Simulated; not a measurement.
**A Y vacancy in rocksalt YN, 63 atoms, charge −3**

Aim: the barrier for an atom's jump, from a relaxed start and a climbing-image band; single points by other levels frame it (PBEsol and HSE06).

Method: density functional theory, PAW datasets, plane waves.

**1. Starting point**

63 atoms (32 N, 31 Y); a = 9.713 Å, b = 9.713 Å, c = 9.713 Å, α = 90.00°, β = 90.00°, γ = 90.00°. All atoms were shaken off their sites by about 0.02 Å along each axis. Defect site 1: (0.500, 0.500, 0.500).

The runs, in order: (2) PBEsol relaxation at the single k point (¼, ¼, ¼), on 1 × NVIDIA GB200 with 8 threads of Arm Neoverse-V2; (3) HSE06 single point at the single k point (¼, ¼, ¼), on 1 × NVIDIA GB200 with 8 threads of Arm Neoverse-V2; (4) PBEsol band at the single k point (¼, ¼, ¼), on 1 × NVIDIA GB200 with 8 threads of Arm Neoverse-V2; (5) HSE06 single point at the single k point (¼, ¼, ¼), on 1 × NVIDIA GB200 with 8 threads of Arm Neoverse-V2.

**2. PBEsol relaxation in the fixed cell**

The input, in.yaml:

```yaml
crystal:
  lattice:
    - [9.712896, 0.000000, 0.000000]
    - [0.000000, 9.712896, 0.000000]
    - [0.000000, 0.000000, 9.712896]
  atoms:
    - { symbol: N, position: [0.254779, 0.999474, 0.998260] }
    - { symbol: N, position: [0.248770, 0.998377, 0.499687] }
    - { symbol: N, position: [0.251605, 0.498724, 0.002098] }
    - { symbol: N, position: [0.246133, 0.498094, 0.499257] }
    - { symbol: N, position: [0.753078, 0.997439, 0.996152] }
    - { symbol: N, position: [0.747879, 0.000354, 0.503405] }
    - { symbol: N, position: [0.750680, 0.499272, 0.001140] }
    - { symbol: N, position: [0.748097, 0.497008, 0.501397] }
    - { symbol: N, position: [0.002368, 0.249506, 0.002185] }
    - { symbol: N, position: [0.000195, 0.248325, 0.502089] }
    - { symbol: N, position: [0.999661, 0.747944, 0.999856] }
    - { symbol: N, position: [0.004621, 0.750556, 0.501567] }
    - { symbol: N, position: [0.497875, 0.250766, 0.002133] }
    - { symbol: N, position: [0.500215, 0.247558, 0.502485] }
    - { symbol: N, position: [0.502300, 0.744564, 0.998686] }
    - { symbol: N, position: [0.500307, 0.747506, 0.498884] }
    - { symbol: N, position: [0.001529, 0.999829, 0.253709] }
    - { symbol: N, position: [0.000443, 0.998989, 0.750433] }
    - { symbol: N, position: [0.998938, 0.498053, 0.246546] }
    - { symbol: N, position: [0.001367, 0.499417, 0.749686] }
    - { symbol: N, position: [0.501012, 0.999378, 0.250329] }
    - { symbol: N, position: [0.501417, 0.999546, 0.751044] }
    - { symbol: N, position: [0.501173, 0.501202, 0.250071] }
    - { symbol: N, position: [0.502476, 0.500336, 0.749754] }
    - { symbol: N, position: [0.250230, 0.249747, 0.249234] }
    - { symbol: N, position: [0.246848, 0.250423, 0.749979] }
    - { symbol: N, position: [0.248078, 0.750876, 0.251166] }
    - { symbol: N, position: [0.252904, 0.751100, 0.752083] }
    - { symbol: N, position: [0.748378, 0.247072, 0.251044] }
    - { symbol: N, position: [0.749788, 0.248391, 0.752404] }
    - { symbol: N, position: [0.750668, 0.750172, 0.248391] }
    - { symbol: N, position: [0.749158, 0.748555, 0.750189] }
    - { symbol: Y, position: [0.995220, 0.998420, 0.996862] }
    - { symbol: Y, position: [0.002660, 0.997529, 0.496840] }
    - { symbol: Y, position: [0.999818, 0.500976, 0.998488] }
    - { symbol: Y, position: [0.999731, 0.499042, 0.497794] }
    - { symbol: Y, position: [0.501002, 0.999113, 0.999314] }
    - { symbol: Y, position: [0.497453, 0.003316, 0.498887] }
    - { symbol: Y, position: [0.501063, 0.503958, 0.000149] }
    - { symbol: Y, position: [0.249647, 0.250348, 0.997123] }
    - { symbol: Y, position: [0.247195, 0.249051, 0.502593] }
    - { symbol: Y, position: [0.248136, 0.751652, 0.999781] }
    - { symbol: Y, position: [0.247111, 0.751171, 0.499334] }
    - { symbol: Y, position: [0.749711, 0.248794, 0.998437] }
    - { symbol: Y, position: [0.749692, 0.252163, 0.498587] }
    - { symbol: Y, position: [0.750980, 0.750252, 0.000050] }
    - { symbol: Y, position: [0.749111, 0.752044, 0.499742] }
    - { symbol: Y, position: [0.249581, 0.999887, 0.244737] }
    - { symbol: Y, position: [0.251391, 0.996716, 0.749047] }
    - { symbol: Y, position: [0.246940, 0.501600, 0.248595] }
    - { symbol: Y, position: [0.250724, 0.499026, 0.754874] }
    - { symbol: Y, position: [0.750553, 0.997796, 0.250486] }
    - { symbol: Y, position: [0.751200, 0.001683, 0.750870] }
    - { symbol: Y, position: [0.750446, 0.502837, 0.244718] }
    - { symbol: Y, position: [0.747449, 0.496345, 0.748796] }
    - { symbol: Y, position: [0.995140, 0.250004, 0.249858] }
    - { symbol: Y, position: [0.000091, 0.253245, 0.748386] }
    - { symbol: Y, position: [0.996700, 0.751409, 0.253742] }
    - { symbol: Y, position: [0.001422, 0.749100, 0.747092] }
    - { symbol: Y, position: [0.499758, 0.251250, 0.251941] }
    - { symbol: Y, position: [0.500452, 0.249116, 0.751475] }
    - { symbol: Y, position: [0.501814, 0.748393, 0.253058] }
    - { symbol: Y, position: [0.498730, 0.749156, 0.751844] }
  symmetry: { detect: false }
kpoints:
  mp_grid: { grid: [1, 1, 1], shift: [0.25, 0.25, 0.25] }
hamiltonian:
  xc: pbesol
total_charge: -3
scf:
  occupations: { method: fermi_dirac, width: 0.01 }
relax:
  f_tol: 0.03
  max_steps: 80
  escape_saddle: false
  adjacent_minimum: "off"
output:
  forces: true
  eigenvalues: true
  populations: true
  charged_corrections: { epsilon: 20 }
```

Launch:

```sh
$ dft run in.yaml --threads 8 --pin off --max-ram 118750MiB --runs-dir r --events-out ev --progress --plain --backend cuda --devices 0, --max-vram 170GiB
```

From the report of the run (the log itself wasn't saved):

```csv
item,value
plane waves,17845
k points,1
bands,315
electrons,504
SCF iterations of the last step,6
free energy (eV),-129833.0657
E at zero smearing (eV),-129833.0657
Fermi energy (eV),12.224
largest force (eV/Å),0.026 on atom 8
monopole term (eV),0.946
```

Wall time 4.2 s (1 × NVIDIA GB200 with 8 threads of Arm Neoverse-V2, shared host); peak host memory 1.9 GiB.

The walk:

```csv
accepted step,energy change (eV),largest force component (eV/Å),SCF cycles
1,0.000,2.227,6
2,-1.985,0.992,6
3,-2.433,0.098,6
4,-2.436,0.026,6
```

Largest shifts, less the median shift:

```csv
atom,shift (Å),dx,dy,dz
N8,0.185,0.183,0.025,-0.013
N16,0.176,0.004,0.176,0.011
N23,0.164,-0.009,-0.021,-0.162
N24,0.159,-0.017,-0.007,0.158
N14,0.145,0.000,-0.142,-0.028
Y54,0.122,-0.055,-0.034,0.103
N4,0.119,-0.118,0.009,0.002
Y51,0.118,0.052,0.002,-0.106
```

Distances from the vacant site:

```csv
atom,before (Å),after (Å),own shift (Å)
N16,2.404,2.583,0.179
N24,2.426,2.587,0.162
N23,2.428,2.587,0.161
N8,2.410,2.588,0.180
N4,2.466,2.589,0.124
N14,2.452,2.592,0.142
Y47,3.442,3.345,0.099
Y63,3.441,3.346,0.097
```

Spacing of the frontier levels at the single k point (¼, ¼, ¼): 1.06 eV (11.693 to 12.757 eV).

**3. HSE06 on the final geometry**

The input, in.yaml:

```yaml
crystal:
  lattice:
    - [9.712896, 0.000000, 0.000000]
    - [0.000000, 9.712896, 0.000000]
    - [0.000000, 0.000000, 9.712896]
  atoms:
    - { symbol: N, position: [0.249152, 0.999586, 0.000002] }
    - { symbol: N, position: [0.247696, 0.999286, 0.500069] }
    - { symbol: N, position: [0.247692, 0.499607, 0.999791] }
    - { symbol: N, position: [0.233434, 0.499309, 0.499745] }
    - { symbol: N, position: [0.750771, 0.999647, 0.000073] }
    - { symbol: N, position: [0.752244, 0.999774, 0.500070] }
    - { symbol: N, position: [0.752194, 0.499610, 0.000309] }
    - { symbol: N, position: [0.766402, 0.499820, 0.500275] }
    - { symbol: N, position: [0.999918, 0.248855, 0.000080] }
    - { symbol: N, position: [0.999710, 0.247290, 0.500085] }
    - { symbol: N, position: [0.999966, 0.750447, 0.000119] }
    - { symbol: N, position: [0.000225, 0.751981, 0.500066] }
    - { symbol: N, position: [0.499960, 0.247371, 0.999803] }
    - { symbol: N, position: [0.499712, 0.233181, 0.499821] }
    - { symbol: N, position: [0.499958, 0.751896, 0.000265] }
    - { symbol: N, position: [0.500245, 0.765898, 0.500306] }
    - { symbol: N, position: [0.999957, 0.999648, 0.249288] }
    - { symbol: N, position: [0.000012, 0.999710, 0.750892] }
    - { symbol: N, position: [0.999738, 0.499668, 0.247693] }
    - { symbol: N, position: [0.000219, 0.499700, 0.752407] }
    - { symbol: N, position: [0.499998, 0.999314, 0.247769] }
    - { symbol: N, position: [0.500001, 0.999877, 0.752337] }
    - { symbol: N, position: [0.499740, 0.499344, 0.233663] }
    - { symbol: N, position: [0.500221, 0.499921, 0.766318] }
    - { symbol: N, position: [0.250819, 0.250491, 0.250923] }
    - { symbol: N, position: [0.250780, 0.250495, 0.749275] }
    - { symbol: N, position: [0.250776, 0.748893, 0.250871] }
    - { symbol: N, position: [0.250667, 0.748803, 0.749219] }
    - { symbol: N, position: [0.749298, 0.250479, 0.250895] }
    - { symbol: N, position: [0.749157, 0.250394, 0.749192] }
    - { symbol: N, position: [0.749164, 0.748796, 0.250729] }
    - { symbol: N, position: [0.749135, 0.748773, 0.749157] }
    - { symbol: Y, position: [0.999793, 0.999517, 0.999892] }
    - { symbol: Y, position: [0.999809, 0.999571, 0.499960] }
    - { symbol: Y, position: [0.999839, 0.499572, 0.999864] }
    - { symbol: Y, position: [0.999923, 0.499548, 0.499954] }
    - { symbol: Y, position: [0.499874, 0.999556, 0.999988] }
    - { symbol: Y, position: [0.499847, 0.999573, 0.499841] }
    - { symbol: Y, position: [0.499858, 0.499590, 0.999978] }
    - { symbol: Y, position: [0.251671, 0.251378, 0.000127] }
    - { symbol: Y, position: [0.255958, 0.255658, 0.500097] }
    - { symbol: Y, position: [0.251560, 0.747839, 0.999952] }
    - { symbol: Y, position: [0.255536, 0.743941, 0.499933] }
    - { symbol: Y, position: [0.748097, 0.251306, 0.999971] }
    - { symbol: Y, position: [0.744213, 0.255277, 0.499887] }
    - { symbol: Y, position: [0.747974, 0.747706, 0.999675] }
    - { symbol: Y, position: [0.743677, 0.743429, 0.499808] }
    - { symbol: Y, position: [0.251615, 0.999738, 0.251714] }
    - { symbol: Y, position: [0.251579, 0.999537, 0.748192] }
    - { symbol: Y, position: [0.255907, 0.499715, 0.256056] }
    - { symbol: Y, position: [0.255564, 0.499538, 0.744267] }
    - { symbol: Y, position: [0.748126, 0.999506, 0.251622] }
    - { symbol: Y, position: [0.747901, 0.999341, 0.748031] }
    - { symbol: Y, position: [0.744265, 0.499593, 0.255587] }
    - { symbol: Y, position: [0.743638, 0.499374, 0.743756] }
    - { symbol: Y, position: [0.000048, 0.251367, 0.251700] }
    - { symbol: Y, position: [0.999814, 0.251248, 0.748161] }
    - { symbol: Y, position: [0.999838, 0.747779, 0.251645] }
    - { symbol: Y, position: [0.999656, 0.747669, 0.747996] }
    - { symbol: Y, position: [0.500020, 0.255811, 0.256095] }
    - { symbol: Y, position: [0.499844, 0.255238, 0.744193] }
    - { symbol: Y, position: [0.499848, 0.743761, 0.255663] }
    - { symbol: Y, position: [0.499637, 0.743408, 0.743730] }
  symmetry: { detect: false }
kpoints:
  mp_grid: { grid: [1, 1, 1], shift: [0.25, 0.25, 0.25] }
hamiltonian:
  xc: hse06
total_charge: -3
scf:
  occupations: { method: fermi_dirac, width: 0.01 }
output:
  forces: true
  eigenvalues: true
  populations: true
  charged_corrections: { epsilon: 20 }
  eigenstates: { kpoints: [[0.25, 0.25, 0.25]], e_range: [-6.0, 6.0], localisation: true }
```

Launch:

```sh
$ dft run in.yaml --threads 8 --pin off --max-ram 118750MiB --runs-dir r --events-out ev --progress --plain --backend cuda --devices 0, --max-vram 170GiB
```

Only the run's report was kept, not its log:

```csv
item,value
plane waves,17845
k points,1
bands,315
electrons,504
SCF iterations,21
outer exchange loops,3
free energy (eV),-131738.8506
E at zero smearing (eV),-131738.8506
Fermi energy (eV),12.241
largest force (eV/Å),0.123 on atom 50
monopole term (eV),0.946
```

Wall time 15 s (1 × NVIDIA GB200 with 8 threads of Arm Neoverse-V2, shared host); peak host memory 3.2 GiB.

Spacing of the frontier levels at the single k point (¼, ¼, ¼): 2.06 eV (11.211 to 13.273 eV).

The states next to the gap (eigenstates.tsv), from the top filled level:

```csv
level (eV),spin,filling,atoms sharing it,main element,its share,largest atom
0.00,both,2.00,7.8,N,0.87,N14 (0.18)
0.00,both,2.00,7.8,N,0.87,N4 (0.23)
2.06,both,0.00,56.8,Y,0.59,–
2.06,both,0.00,56.8,Y,0.59,–
2.08,both,0.00,57.3,Y,0.58,–
2.59,both,0.00,53.5,Y,0.63,–
```

The largest force by HSE06 is 0.12 eV/Å, on Y50: the geometry is not this level's minimum.

[end of part 1 of 2]
